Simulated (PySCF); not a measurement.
# C₂H₄FI: NMR shieldings, spin-spin couplings, relativistic core levels

Aim: compute the NMR shieldings, spin-spin couplings, relativistic core levels of C₂H₄FI (`FCCI`).

Computed with PySCF 2.14.0 and routines of our own; the level stands in each step. Atoms count from 0.

### 1 The system as given

8 atoms, charge 0, multiplicity 1; geometry from: GFN2-xTB.

### 2 Relaxing the molecule at PBE0-D3(BJ)/def2-SVP

The job: settings as JSON, then the geometry in Å.

```
{"job": {"xc": "PBE0", "basis": "def2-SVP", "d3": "d3bj", "grid": 1, "maxiter": 30, "shake": 0.01, "kind": "geom"}, "charge": 0, "multiplicity": 1}
F     -1.686610    -0.735100    -0.122100
C     -0.749410     0.260740    -0.074950
C      0.593970    -0.394760     0.051400
I      2.181180     1.107520     0.138500
H     -0.979850     0.891920     0.778830
H     -0.830490     0.852310    -0.998790
H      0.686870    -0.977940     0.975680
H      0.839480    -1.023840    -0.801030
```

Command:

```console
$ OMP_NUM_THREADS=1 python heavy_run.py task.json out
```

One launch serves the whole session: the jobs run in the order shown.

Log:

```text
step   0  E = -475.84429759  max force = 0.012085
step   1  E = -475.84417872  max force = 0.005606
step   2  E = -475.84488492  max force = 0.002001
step   3  E = -475.84500677  max force = 0.001113
step   4  E = -475.84506339  max force = 0.000840
step   5  E = -475.84511628  max force = 0.000818
step   6  E = -475.84513470  max force = 0.000546
step   7  E = -475.84513680  max force = 0.000221
optimisation converged
```

Wall time 24 s (1 thread of Arm Neoverse V2, shared host); peak memory 0.38 GiB.

Step by step: (the energy doesn't fall at every step)

```tsv
step	energy from step 0 (eV)	largest force component (eV/Å)
0	0.0000	0.6214
1	0.0032	0.2883
2	-0.0160	0.1029
3	-0.0193	0.0572
4	-0.0208	0.0432
5	-0.0223	0.0421
6	-0.0228	0.0281
7	-0.0228	0.0114
```

Distances of close pairs at the start and the end, largest changes first:

```tsv
bond	before (Å)	after (Å)	change (Å)
C2–I3	2.187	2.148	-0.039
C1–H4	1.086	1.103	+0.016
C1–C2	1.500	1.510	+0.010
C2–H7	1.087	1.097	+0.010
F0–C1	1.368	1.372	+0.004
C1–H5	1.100	1.103	+0.003
C2–H6	1.097	1.097	+0.001
```

The final coordinates are the input of the step that follows.

```tsv
at the end point	value
point group (found at 0.08 Å tolerance)	Cs
rotational constants (GHz, main isotopes)	28.833, 1.260, 1.226
dipole moment (D)	0.20
```

### 3 NMR shieldings: PBE/pcJ-1 I:dyall-v2z, spin–orbit

The job: settings as JSON, then the geometry in Å.

```
{"job": {"kind": "hnmr", "xc": "PBE", "basis": {"default": "pcJ-1", "I": "dyall-v2z"}, "rel": "so"}, "charge": 0, "multiplicity": 1}
F     -1.414223    -1.162073     0.328677
C     -0.796892     0.032769     0.056786
C      0.690725    -0.207575    -0.040424
I      1.728308     1.625056    -0.463256
H     -1.027403     0.747809     0.863951
H     -1.192769     0.433980    -0.890946
H      1.099434    -0.591044     0.903100
H      0.934552    -0.902688    -0.853800
```

Method: PBE/pcJ-1 I:dyall-v2z GIAO NMR shielding, X2C with spin-orbit coupling, screened-nuclear two-electron part, Gaussian nuclei, gas phase.

Log:

```text
spin-free SCF
coarse grid: 33576 points
cycle   1  E = -7293.5965765186  dE = -1.024e-01  |g| = 5.233e-01  |ddm| = 2.351e+00
cycle   2  E = -7293.5160687732  dE =  8.051e-02  |g| = 8.648e-01  |ddm| = 1.094e+00
cycle   3  E = -7293.6306194777  dE = -1.146e-01  |g| = 1.301e-01  |ddm| = 7.967e-01
cycle   4  E = -7293.6332816767  dE = -2.662e-03  |g| = 6.050e-02  |ddm| = 1.863e-01
cycle   5  E = -7293.6337552509  dE = -4.736e-04  |g| = 8.102e-03  |ddm| = 5.489e-02
cycle   6  E = -7293.6337630008  dE = -7.750e-06  |g| = 2.673e-03  |ddm| = 7.898e-03
final grid: 69552 points
cycle   7  E = -7293.6347028927  dE = -3.217e-06  |g| = 7.675e-03  |ddm| = 5.622e-03
cycle   8  E = -7293.6346871932  dE =  1.570e-05  |g| = 9.073e-03  |ddm| = 1.118e-02
cycle   9  E = -7293.6347044251  dE = -1.723e-05  |g| = 3.682e-03  |ddm| = 1.113e-02
cycle  10  E = -7293.6347076540  dE = -3.229e-06  |g| = 1.334e-03  |ddm| = 4.627e-03
cycle  11  E = -7293.6347080921  dE = -4.381e-07  |g| = 6.286e-05  |ddm| = 1.297e-03
cycle  12  E = -7293.6347080932  dE = -1.111e-09  |g| = 1.642e-05  |ddm| = 8.537e-05
converged SCF energy = -7293.6347080932
two-component SCF
cycle   1  E = -7292.7010160989  dE = -7.293e+03  |FDS-SDF| = 1.220e+02
cycle   2  E = -7294.8722424134  dE = -2.171e+00  |FDS-SDF| = 8.178e-02
cycle   3  E = -7294.8722343129  dE =  8.101e-06  |FDS-SDF| = 1.933e-02
cycle   4  E = -7294.8721994920  dE =  3.482e-05  |FDS-SDF| = 1.604e-02
cycle   5  E = -7294.8722481714  dE = -4.868e-05  |FDS-SDF| = 7.012e-03
cycle   6  E = -7294.8722598549  dE = -1.168e-05  |FDS-SDF| = 7.040e-04
cycle   7  E = -7294.8722599018  dE = -4.683e-08  |FDS-SDF| = 1.635e-04
cycle   8  E = -7294.8722599058  dE = -3.996e-09  |FDS-SDF| = 4.582e-05
converged, E = -7294.8722599058

Field gradients (au) and densities at the nuclei (bohr^-3)
atom        Vxx        Vyy        Vzz        centre      nuclear mean
  0 F     -1.3883    -1.5770     2.9652        450.238        450.218
  1 C     -0.1833    -0.3139     0.4972        126.099        126.097
  2 C     -0.1421    -0.2110     0.3531        126.147        126.145
  3 I     -5.8836    -6.2567    12.1404     246307.734     238487.690
  4 H     -0.1237    -0.1422     0.2658          0.487          0.487
  5 H     -0.1237    -0.1422     0.2659          0.487          0.487
  6 H     -0.1366    -0.1446     0.2811          0.478          0.478
  7 H     -0.1366    -0.1446     0.2812          0.478          0.478
without picture change
  3 I                           13.1667                    538529.085

Core orbital energies (eV)
atom   shell        mean    spread
  3 I  1s       -32915.078   0.000
  3 I  2s        -5085.158   0.000
  3 I  3s        -1026.008   0.000
  3 I  4s         -179.609   0.000
  3 I  5s          -17.498   0.000
  3 I  2p1/2     -4770.157   0.000
  3 I  2p3/2     -4473.199   0.044
  3 I  3p1/2      -896.085   0.000
  3 I  3p3/2      -840.013   0.114
  3 I  4p1/2      -134.294   0.000
  3 I  4p3/2      -123.355   0.283
  3 I  3d3/2      -611.364   0.105
  3 I  3d5/2      -599.729   0.137
  3 I  4d3/2       -50.607   0.320
  3 I  4d5/2       -48.887   0.430

vertical triplet (scalar unrestricted SCF): 4.467 eV

Shielding tensors (ppm)
atom      isotropic    diamagn.    paramagn.     s11        s22        s33       span
  0 F       364.23      468.55     -104.32     318.71     334.08     439.91     121.20
  1 C        92.58      240.43     -147.84      48.17      69.51     160.07     111.90
  2 C       181.35      247.91      -66.56     163.87     169.08     211.09      47.22
  3 I      5217.48     5086.17      131.31    4636.04    4650.19    6366.21    1730.16
  4 H        26.83       27.88       -1.05      20.69      28.61      31.19      10.50
  5 H        26.83       27.88       -1.04      20.70      28.61      31.18      10.48
  6 H        28.15       29.08       -0.93      19.96      27.39      37.09      17.13
  7 H        28.14       29.08       -0.93      19.96      27.38      37.09      17.14
```

It took 43 s on 1 thread of Arm Neoverse V2, shared host; peak memory 0.94 GiB.

In short:

```tsv
quantity	value
energy from spin-orbit coupling	-1.2376 Eh
```

### 4 Spin-spin couplings: PBE/pcJ-1 I:dyall-v2z, spin–orbit

The job, as its differences from that of step 3:

```diff
@@ -1,2 +1,2 @@
-{"job": {"kind": "hnmr", "xc": "PBE", "basis": {"default": "pcJ-1", "I": "dyall-v2z"}, "rel": "so"}, "charge": 0, "multiplicity": 1}
+{"job": {"kind": "hj", "xc": "PBE", "basis": {"default": "pcJ-1", "I": "dyall-v2z"}, "rel": "so", "atoms": [3]}, "charge": 0, "multiplicity": 1}
 F     -1.414223    -1.162073     0.328677
```

With the program's defaults for keys left out, this is: PBE/pcJ-1 I:dyall-v2z indirect spin-spin coupling, X2C with spin-orbit coupling, screened-nuclear two-electron part, Gaussian nuclei, gas phase.

Log:

```text
spin-free SCF
coarse grid: 33576 points
cycle   1  E = -7293.5965765186  dE = -1.024e-01  |g| = 5.233e-01  |ddm| = 2.351e+00
cycle   2  E = -7293.5160687732  dE =  8.051e-02  |g| = 8.648e-01  |ddm| = 1.094e+00
cycle   3  E = -7293.6306194777  dE = -1.146e-01  |g| = 1.301e-01  |ddm| = 7.967e-01
cycle   4  E = -7293.6332816767  dE = -2.662e-03  |g| = 6.050e-02  |ddm| = 1.863e-01
cycle   5  E = -7293.6337552509  dE = -4.736e-04  |g| = 8.102e-03  |ddm| = 5.489e-02
cycle   6  E = -7293.6337630008  dE = -7.750e-06  |g| = 2.673e-03  |ddm| = 7.898e-03
final grid: 69552 points
cycle   7  E = -7293.6347028927  dE = -3.217e-06  |g| = 7.675e-03  |ddm| = 5.622e-03
cycle   8  E = -7293.6346871932  dE =  1.570e-05  |g| = 9.073e-03  |ddm| = 1.118e-02
cycle   9  E = -7293.6347044251  dE = -1.723e-05  |g| = 3.682e-03  |ddm| = 1.113e-02
cycle  10  E = -7293.6347076540  dE = -3.229e-06  |g| = 1.334e-03  |ddm| = 4.627e-03
cycle  11  E = -7293.6347080921  dE = -4.381e-07  |g| = 6.286e-05  |ddm| = 1.297e-03
cycle  12  E = -7293.6347080932  dE = -1.111e-09  |g| = 1.642e-05  |ddm| = 8.537e-05
converged SCF energy = -7293.6347080932
two-component SCF
cycle   1  E = -7292.7010160989  dE = -7.293e+03  |FDS-SDF| = 1.220e+02
cycle   2  E = -7294.8722424134  dE = -2.171e+00  |FDS-SDF| = 8.178e-02
cycle   3  E = -7294.8722343129  dE =  8.101e-06  |FDS-SDF| = 1.933e-02
cycle   4  E = -7294.8721994920  dE =  3.482e-05  |FDS-SDF| = 1.604e-02
cycle   5  E = -7294.8722481714  dE = -4.868e-05  |FDS-SDF| = 7.012e-03
cycle   6  E = -7294.8722598549  dE = -1.168e-05  |FDS-SDF| = 7.040e-04
cycle   7  E = -7294.8722599018  dE = -4.683e-08  |FDS-SDF| = 1.635e-04
cycle   8  E = -7294.8722599058  dE = -3.996e-09  |FDS-SDF| = 4.582e-05
converged, E = -7294.8722599058

Indirect spin-spin couplings
  i        j     bonds      J/Hz   K/1e19 T2/J   anisotropy/Hz
  3 127I    0  19F    3     -133.43      -58.58       271.4
  3 127I    1  13C    2       -2.92       -4.81        77.1
  3 127I    2  13C    1      -74.31     -122.09       -38.7
  3 127I    4   1H    3        2.66        1.10         7.3
  3 127I    5   1H    3        2.63        1.09         7.3
  3 127I    6   1H    2       20.41        8.43        32.0
  3 127I    7   1H    2       20.45        8.45        31.9
```

Wall time 28 s (1 thread of Arm Neoverse V2, shared host); peak memory 0.81 GiB.

From this job:

```tsv
quantity	value
energy from spin-orbit coupling	-1.2376 Eh
```

### 5 Relativistic core levels: PBE/pcJ-1 I:dyall-v2z, spin–orbit

The job, as its differences from that of step 4:

```diff
@@ -1,2 +1,2 @@
-{"job": {"kind": "hj", "xc": "PBE", "basis": {"default": "pcJ-1", "I": "dyall-v2z"}, "rel": "so", "atoms": [3]}, "charge": 0, "multiplicity": 1}
+{"job": {"kind": "hxps", "xc": "PBE", "basis": {"default": "pcJ-1", "I": "dyall-v2z"}, "rel": "so", "holes": [[3, "3d"], [3, "4d"]]}, "charge": 0, "multiplicity": 1}
 F     -1.414223    -1.162073     0.328677
```

With the program's defaults for keys left out, this is: PBE/pcJ-1 I:dyall-v2z core ionisation, delta-SCF with one localised hole, X2C with spin-orbit coupling, screened-nuclear two-electron part, Gaussian nuclei, gas phase.

Log:

```text
spin-free SCF
coarse grid: 33576 points
cycle   1  E = -7293.5965765186  dE = -1.024e-01  |g| = 5.233e-01  |ddm| = 2.351e+00
cycle   2  E = -7293.5160687732  dE =  8.051e-02  |g| = 8.648e-01  |ddm| = 1.094e+00
cycle   3  E = -7293.6306194777  dE = -1.146e-01  |g| = 1.301e-01  |ddm| = 7.967e-01
cycle   4  E = -7293.6332816767  dE = -2.662e-03  |g| = 6.050e-02  |ddm| = 1.863e-01
cycle   5  E = -7293.6337552509  dE = -4.736e-04  |g| = 8.102e-03  |ddm| = 5.489e-02
cycle   6  E = -7293.6337630008  dE = -7.750e-06  |g| = 2.673e-03  |ddm| = 7.898e-03
final grid: 69552 points
cycle   7  E = -7293.6347028927  dE = -3.217e-06  |g| = 7.675e-03  |ddm| = 5.622e-03
cycle   8  E = -7293.6346871932  dE =  1.570e-05  |g| = 9.073e-03  |ddm| = 1.118e-02
cycle   9  E = -7293.6347044251  dE = -1.723e-05  |g| = 3.682e-03  |ddm| = 1.113e-02
cycle  10  E = -7293.6347076540  dE = -3.229e-06  |g| = 1.334e-03  |ddm| = 4.627e-03
cycle  11  E = -7293.6347080921  dE = -4.381e-07  |g| = 6.286e-05  |ddm| = 1.297e-03
cycle  12  E = -7293.6347080932  dE = -1.111e-09  |g| = 1.642e-05  |ddm| = 8.537e-05
converged SCF energy = -7293.6347080932
two-component SCF
cycle   1  E = -7292.7010160989  dE = -7.293e+03  |FDS-SDF| = 1.220e+02
cycle   2  E = -7294.8722424134  dE = -2.171e+00  |FDS-SDF| = 8.178e-02
cycle   3  E = -7294.8722343129  dE =  8.101e-06  |FDS-SDF| = 1.933e-02
cycle   4  E = -7294.8721994920  dE =  3.482e-05  |FDS-SDF| = 1.604e-02
cycle   5  E = -7294.8722481714  dE = -4.868e-05  |FDS-SDF| = 7.012e-03
cycle   6  E = -7294.8722598549  dE = -1.168e-05  |FDS-SDF| = 7.040e-04
cycle   7  E = -7294.8722599018  dE = -4.683e-08  |FDS-SDF| = 1.635e-04
cycle   8  E = -7294.8722599058  dE = -3.996e-09  |FDS-SDF| = 4.582e-05
converged, E = -7294.8722599058

Field gradients (au) and densities at the nuclei (bohr^-3)
atom        Vxx        Vyy        Vzz        centre      nuclear mean
  0 F     -1.3883    -1.5770     2.9652        450.238        450.218
  1 C     -0.1833    -0.3139     0.4972        126.099        126.097
  2 C     -0.1421    -0.2110     0.3531        126.147        126.145
  3 I     -5.8836    -6.2567    12.1404     246307.734     238487.690
  4 H     -0.1237    -0.1422     0.2658          0.487          0.487
  5 H     -0.1237    -0.1422     0.2659          0.487          0.487
  6 H     -0.1366    -0.1446     0.2811          0.478          0.478
  7 H     -0.1366    -0.1446     0.2812          0.478          0.478
without picture change
  3 I                           13.1667                    538529.085

Core orbital energies (eV)
atom   shell        mean    spread
  3 I  1s       -32915.078   0.000
  3 I  2s        -5085.158   0.000
  3 I  3s        -1026.008   0.000
  3 I  4s         -179.609   0.000
  3 I  5s          -17.498   0.000
  3 I  2p1/2     -4770.157   0.000
  3 I  2p3/2     -4473.199   0.044
  3 I  3p1/2      -896.085   0.000
  3 I  3p3/2      -840.013   0.114
  3 I  4p1/2      -134.294   0.000
  3 I  4p3/2      -123.355   0.283
  3 I  3d3/2      -611.364   0.105
  3 I  3d5/2      -599.729   0.137
  3 I  4d3/2       -50.607   0.320
  3 I  4d5/2       -48.887   0.430

hole in 3d5/2 of atom 3
cycle   1  E = -7271.2915165689  dE = -7.271e+03  |FDS-SDF| = 4.826e+00
cycle   2  E = -7270.9013420438  dE =  3.902e-01  |FDS-SDF| = 4.361e+00
cycle   3  E = -7271.7631482676  dE = -8.618e-01  |FDS-SDF| = 1.142e+00
cycle   4  E = -7271.9821665659  dE = -2.190e-01  |FDS-SDF| = 2.552e-01
cycle   5  E = -7271.9872594204  dE = -5.093e-03  |FDS-SDF| = 1.128e-01
cycle   6  E = -7271.9899782448  dE = -2.719e-03  |FDS-SDF| = 3.186e-02
cycle   7  E = -7271.9901739344  dE = -1.957e-04  |FDS-SDF| = 5.240e-03
cycle   8  E = -7271.9901802158  dE = -6.281e-06  |FDS-SDF| = 9.660e-04
cycle   9  E = -7271.9901804211  dE = -2.053e-07  |FDS-SDF| = 4.242e-04
cycle  10  E = -7271.9901804653  dE = -4.429e-08  |FDS-SDF| = 1.109e-04
converged, E = -7271.9901804653
hole in 4d5/2 of atom 3
cycle   1  E = -7292.5935328141  dE = -7.293e+03  |FDS-SDF| = 1.271e+00
cycle   2  E = -7292.3800609983  dE =  2.135e-01  |FDS-SDF| = 1.806e+00
cycle   3  E = -7292.7480352390  dE = -3.680e-01  |FDS-SDF| = 5.840e-01
cycle   4  E = -7292.7991585526  dE = -5.112e-02  |FDS-SDF| = 9.318e-02
cycle   5  E = -7292.7995668326  dE = -4.083e-04  |FDS-SDF| = 5.269e-02
cycle   6  E = -7292.8002612158  dE = -6.944e-04  |FDS-SDF| = 1.674e-02
cycle   7  E = -7292.8003154769  dE = -5.426e-05  |FDS-SDF| = 6.435e-03
cycle   8  E = -7292.8003255283  dE = -1.005e-05  |FDS-SDF| = 1.014e-03
cycle   9  E = -7292.8003257819  dE = -2.536e-07  |FDS-SDF| = 2.061e-04
cycle  10  E = -7292.8003257931  dE = -1.112e-08  |FDS-SDF| = 2.933e-05
converged, E = -7292.8003257931

Core binding energies (eV)
atom   line    delta-SCF   -orbital   splitting
  3 I  3d5/2     622.619     599.73    11.635
  3 I  4d5/2      56.292      48.89      1.72
```

Run time: 39 s. Hardware: 1 thread of Arm Neoverse V2, shared host; peak memory 0.81 GiB.

From this job:

```tsv
quantity	value
energy from spin-orbit coupling	-1.2376 Eh
```

### 6 NMR shieldings: PBE/pcJ-1 I:dyall-v2z, non-relativistic

The job, as its differences from that of step 5:

```diff
@@ -1,2 +1,2 @@
-{"job": {"kind": "hxps", "xc": "PBE", "basis": {"default": "pcJ-1", "I": "dyall-v2z"}, "rel": "so", "holes": [[3, "3d"], [3, "4d"]]}, "charge": 0, "multiplicity": 1}
+{"job": {"kind": "hnmr", "xc": "PBE", "basis": {"default": "pcJ-1", "I": "dyall-v2z"}, "rel": "nr"}, "charge": 0, "multiplicity": 1}
 F     -1.414223    -1.162073     0.328677
```

With the program's defaults for keys left out, this is: PBE/pcJ-1 I:dyall-v2z GIAO NMR shielding, non-relativistic, Gaussian nuclei, gas phase.

Log:

```text
non-relativistic SCF
coarse grid: 33576 points
cycle   1  E = -7097.9110958471  dE = -2.447e+02  |g| = 9.742e+00  |ddm| = 3.348e+00
cycle   2  E = -7097.8596203707  dE =  5.148e-02  |g| = 2.981e+00  |ddm| = 1.866e+00
cycle   3  E = -7097.7387688048  dE =  1.209e-01  |g| = 1.972e+00  |ddm| = 2.616e+00
cycle   4  E = -7098.1183517990  dE = -3.796e-01  |g| = 6.648e-01  |ddm| = 2.077e+00
cycle   5  E = -7098.2120535311  dE = -9.370e-02  |g| = 1.489e-01  |ddm| = 7.747e-01
cycle   6  E = -7098.2164241945  dE = -4.371e-03  |g| = 7.291e-02  |ddm| = 1.938e-01
cycle   7  E = -7098.2174783569  dE = -1.054e-03  |g| = 2.290e-02  |ddm| = 6.972e-02
cycle   8  E = -7098.2175512724  dE = -7.292e-05  |g| = 3.408e-03  |ddm| = 2.166e-02
cycle   9  E = -7098.2175543505  dE = -3.078e-06  |g| = 1.018e-03  |ddm| = 4.938e-03
final grid: 69552 points
cycle  10  E = -7098.2177706805  dE =  2.915e-07  |g| = 1.782e-03  |ddm| = 1.866e-03
cycle  11  E = -7098.2177695981  dE =  1.082e-06  |g| = 2.962e-03  |ddm| = 2.713e-03
cycle  12  E = -7098.2177712214  dE = -1.623e-06  |g| = 3.818e-04  |ddm| = 1.770e-03
cycle  13  E = -7098.2177712371  dE = -1.571e-08  |g| = 1.846e-04  |ddm| = 4.201e-04
cycle  14  E = -7098.2177712429  dE = -5.834e-09  |g| = 4.455e-05  |ddm| = 1.619e-04
converged SCF energy = -7098.2177712429
check of the scalar solution
cycle   1  E = -7098.2177712430  dE = -7.098e+03  |FDS-SDF| = 4.455e-05
cycle   2  E = -7098.2177712414  dE =  1.575e-09  |FDS-SDF| = 8.704e-05
converged, E = -7098.2177712414

Field gradients (au) and densities at the nuclei (bohr^-3)
atom        Vxx        Vyy        Vzz        centre      nuclear mean
  0 F     -1.3845    -1.5743     2.9588        445.445        445.418
  1 C     -0.1808    -0.3159     0.4968        125.519        125.517
  2 C     -0.1445    -0.2126     0.3571        125.562        125.560
  3 I     -5.0384    -5.3628    10.4012     104154.369     103778.008
  4 H     -0.1236    -0.1422     0.2657          0.487          0.487
  5 H     -0.1236    -0.1422     0.2658          0.487          0.487
  6 H     -0.1362    -0.1446     0.2808          0.478          0.478
  7 H     -0.1362    -0.1447     0.2809          0.478          0.478

Core orbital energies (eV)
atom   shell        mean    spread
  3 I  1s       -31645.505   0.000
  3 I  2s        -4767.105   0.000
  3 I  3s         -959.438   0.000
  3 I  4s         -166.247   0.000
  3 I  5s          -16.348   0.000
  3 I  2p        -4479.811   0.065
  3 I  3p         -838.627   0.170
  3 I  4p         -123.999   0.424
  3 I  3d         -614.092   0.147
  3 I  4d          -52.036   0.463

Shielding tensors (ppm)
atom      isotropic    diamagn.    paramagn.     s11        s22        s33       span
  0 F       359.18      471.52     -112.33     314.18     326.31     437.06     122.88
  1 C        91.99      241.33     -149.34      47.29      70.39     158.29     111.00
  2 C       156.91      248.40      -91.49     129.70     165.15     175.89      46.19
  3 I      3946.31     5503.52    -1557.21    3212.00    3226.18    5400.76    2188.76
  4 H        26.86       27.85       -0.99      21.06      28.37      31.16      10.10
  5 H        26.86       27.85       -0.99      21.07      28.37      31.15      10.08
  6 H        28.49       28.93       -0.45      20.86      27.25      37.35      16.49
  7 H        28.49       28.93       -0.44      20.86      27.25      37.36      16.50
```

Run time: 10 s. Hardware: 1 thread of Arm Neoverse V2, shared host; peak memory 0.95 GiB.

### 7 Spin-spin couplings: PBE/pcJ-1 I:dyall-v2z, non-relativistic

The job, as its differences from that of step 6:

```diff
@@ -1,2 +1,2 @@
-{"job": {"kind": "hnmr", "xc": "PBE", "basis": {"default": "pcJ-1", "I": "dyall-v2z"}, "rel": "nr"}, "charge": 0, "multiplicity": 1}
+{"job": {"kind": "hj", "xc": "PBE", "basis": {"default": "pcJ-1", "I": "dyall-v2z"}, "rel": "nr", "atoms": [3]}, "charge": 0, "multiplicity": 1}
 F     -1.414223    -1.162073     0.328677
```

Method: PBE/pcJ-1 I:dyall-v2z indirect spin-spin coupling, non-relativistic, Gaussian nuclei, gas phase.

Log:

```text
non-relativistic SCF
coarse grid: 33576 points
cycle   1  E = -7097.9110958471  dE = -2.447e+02  |g| = 9.742e+00  |ddm| = 3.348e+00
cycle   2  E = -7097.8596203707  dE =  5.148e-02  |g| = 2.981e+00  |ddm| = 1.866e+00
cycle   3  E = -7097.7387688048  dE =  1.209e-01  |g| = 1.972e+00  |ddm| = 2.616e+00
cycle   4  E = -7098.1183517990  dE = -3.796e-01  |g| = 6.648e-01  |ddm| = 2.077e+00
cycle   5  E = -7098.2120535311  dE = -9.370e-02  |g| = 1.489e-01  |ddm| = 7.747e-01
cycle   6  E = -7098.2164241945  dE = -4.371e-03  |g| = 7.291e-02  |ddm| = 1.938e-01
cycle   7  E = -7098.2174783569  dE = -1.054e-03  |g| = 2.290e-02  |ddm| = 6.972e-02
cycle   8  E = -7098.2175512724  dE = -7.292e-05  |g| = 3.408e-03  |ddm| = 2.166e-02
cycle   9  E = -7098.2175543505  dE = -3.078e-06  |g| = 1.018e-03  |ddm| = 4.938e-03
final grid: 69552 points
cycle  10  E = -7098.2177706805  dE =  2.915e-07  |g| = 1.782e-03  |ddm| = 1.866e-03
cycle  11  E = -7098.2177695981  dE =  1.082e-06  |g| = 2.962e-03  |ddm| = 2.713e-03
cycle  12  E = -7098.2177712214  dE = -1.623e-06  |g| = 3.818e-04  |ddm| = 1.770e-03
cycle  13  E = -7098.2177712371  dE = -1.571e-08  |g| = 1.846e-04  |ddm| = 4.201e-04
cycle  14  E = -7098.2177712429  dE = -5.834e-09  |g| = 4.455e-05  |ddm| = 1.619e-04
converged SCF energy = -7098.2177712429
two-component SCF
cycle   1  E = -7098.2177712430  dE = -7.098e+03  |FDS-SDF| = 4.455e-05
cycle   2  E = -7098.2177712414  dE =  1.548e-09  |FDS-SDF| = 8.704e-05
converged, E = -7098.2177712414

Indirect spin-spin couplings
  i        j     bonds      J/Hz   K/1e19 T2/J   anisotropy/Hz
  3 127I    0  19F    3     -123.76      -54.33       323.2
  3 127I    1  13C    2        3.99        6.56        60.6
  3 127I    2  13C    1      -69.99     -115.00        76.7
  3 127I    4   1H    3        2.35        0.97         5.5
  3 127I    5   1H    3        2.33        0.96         5.4
  3 127I    6   1H    2       19.22        7.94       -29.8
  3 127I    7   1H    2       19.25        7.95       -29.8
```

Run time: 10 s. Hardware: 1 thread of Arm Neoverse V2, shared host; peak memory 0.81 GiB.

[end of part 1 of 2]
